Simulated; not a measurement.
# C2H3F2 (SMILES [CH2]C(F)F) at UBLYP/def2-SVPD

What is the electronic atomisation energy of C2H3F2 at UBLYP/def2-SVPD? 

Program for the calculation: unnamed code.

24 further runs of the same task are left out: 24 set aside as unsound or not needed.

## (1) The system as given

C2H3F2 has 7 atoms, charge 0, and is taken as a doublet. As SMILES, `[CH2]C(F)F`. Geometry: relaxed at PBE0-D4/def2-TZVP. This is one conformer, not always the lowest.

Bond lengths: C1–C2 1.473 Å, C2–F3 1.362 Å, C2–F4 1.361 Å, C1–H5 1.081 Å, C1–H6 1.081 Å, C2–H7 1.100 Å. Angles: C1–C2–F3 110.7°, C1–C2–F4 110.7°, F3–C2–F4 107.7°, C1–C2–H7 113.7°, F3–C2–H7 106.8°, F4–C2–H7 106.9°, C2–C1–H5 119.5°, C2–C1–H6 119.4°, H5–C1–H6 120.7°.

## (2) The energy at UBLYP/def2-SVPD

The input, job.yaml:

```yaml
crystal:
  periodic: [false, false, false]
  atoms:
    - {symbol: C, position_ang: [-0.468000, 0.743100, -0.025100]}
    - {symbol: C, position_ang: [0.348800, -0.483100, -0.009500]}
    - {symbol: F, position_ang: [0.499900, -0.944400, 1.262800]}
    - {symbol: F, position_ang: [-0.245800, -1.466400, -0.738900]}
    - {symbol: H, position_ang: [-1.057400, 0.978000, -0.899700]}
    - {symbol: H, position_ang: [-0.376000, 1.451700, 0.785400]}
    - {symbol: H, position_ang: [1.359700, -0.346900, -0.420900]}
basis:
  gaussian:
    orbitals: def2-SVPD
output: {orbitals: {seedname: orbitals}}
accuracy: high
magnetization:
  spin_polarized: true
  initial_magnetization: 1
hamiltonian:
  xc: {name: BLYP}
```

Run with:

```console
dft run job.yaml --threads 1 --pin off --max-ram 3480MiB --events-out events.jsonl --progress --plain --runs-dir runs
```

What it wrote:

```text
Warning: RAYON_NUM_THREADS=1 ignored (pool sized by the plan → 1); use --threads N
Functional definition: BLYP
  name "BLYP"
  parameter beta = 0.0042
  parameter a = 0.04918
  parameter b = 0.132
  parameter c = 0.2533
  parameter d = 0.349
  exchange = b88_x(beta = beta)
  correlation = lyp_c(a = a, b = b, c = c, d = d)
2242 factors; integrals over basis functions are off by at most 3.4e-9 eV
mean field evaluation 1: about -7544.0328 eV, gradient 3.1e1 eV
mean field evaluation 2: about -7540.4008 eV, gradient 4.3e1 eV
mean field evaluation 4: about -7548.0926 eV, gradient 2.8e0 eV
mean field evaluation 8: about -7548.1246 eV, gradient 7.0e-2 eV
mean field evaluation 16: about -7548.1246 eV, gradient 1.2e-5 eV
mean field -7548.12462977 eV, -277.3884638415 hartree, gradient 3.1e-8 eV, S^2 0.752853; 0 other end points of the search recorded, 0 dependent functions left out
reference -7548.12467896 eV, -277.3884656489 hartree; 17, 16 occupied and 93, 94 virtual orbitals, 2242 factors
Total energy: -7548.12467896 eV, -277.3884656489 hartree
```

Wall time 11 s (1 thread of Arm Neoverse V2, shared host); peak memory 0.34 GiB.

## (3) The C atom at the same level

The input, molecule.yaml:

```yaml
crystal:
  periodic: [false, false, false]
  atoms:
    - {symbol: C, position_ang: [0.000000, 0.000000, 0.000000]}
basis:
  gaussian: {orbitals: def2-SVPD}
magnetization: {spin_polarized: true, initial_magnetization: 2}
hamiltonian: {xc: {name: BLYP}}
accuracy: high
```

Run the same way, it converges to -37.80174 Eh (log not shown).

## (4) The F atom, same level

The input, input.yaml:

```yaml
crystal:
  periodic: [false, false, false]
  atoms:
    - {symbol: F, position_ang: [0.000000, 0.000000, 0.000000]}
basis:
  gaussian: {orbitals: def2-SVPD}
total_charge: 0
magnetization: {spin_polarized: true, initial_magnetization: 1}
hamiltonian: {xc: {name: BLYP}}
accuracy: high
```

Run the same way, it converges to -99.64446 Eh (log not shown).

## (5) The H atom

The input, job.yaml:

```yaml
basis:
  gaussian:
    orbitals: def2-SVPD
crystal:
  periodic: [false, false, false]
  atoms:
    - symbol: H
      position_ang: [0.000000, 0.000000, 0.000000]
magnetization:
  spin_polarized: true
  initial_magnetization: 1
hamiltonian:
  xc: {name: BLYP}
accuracy: high
```

Run the same way, it converges to -0.49640 Eh (log not shown).

## (6) Summary of results

At UBLYP/def2-SVPD:

| quantity | value |
| --- | --- |
| molecule: total energy | -277.38847 Eh |
| molecule: HOMO energy (highest over α and β) | -5.85 eV |
| molecule: LUMO energy (lowest over α and β) | -3.77 eV |
| molecule: ⟨S²⟩ | 0.753 |
| C atom: total energy | -37.80174 Eh |
| C atom: ⟨S²⟩ | 2.003 |
| F atom: total energy | -99.64446 Eh |
| F atom: ⟨S²⟩ | 0.751 |
| H atom: total energy | -0.49640 Eh |
| H atom: ⟨S²⟩ | 0.750 |
| electronic atomisation energy | 27.398 eV |

**Reading.** Taking the molecule apart into free atoms costs 27.40 eV (2643 kJ/mol), before zero-point energy and without spin-orbit coupling.
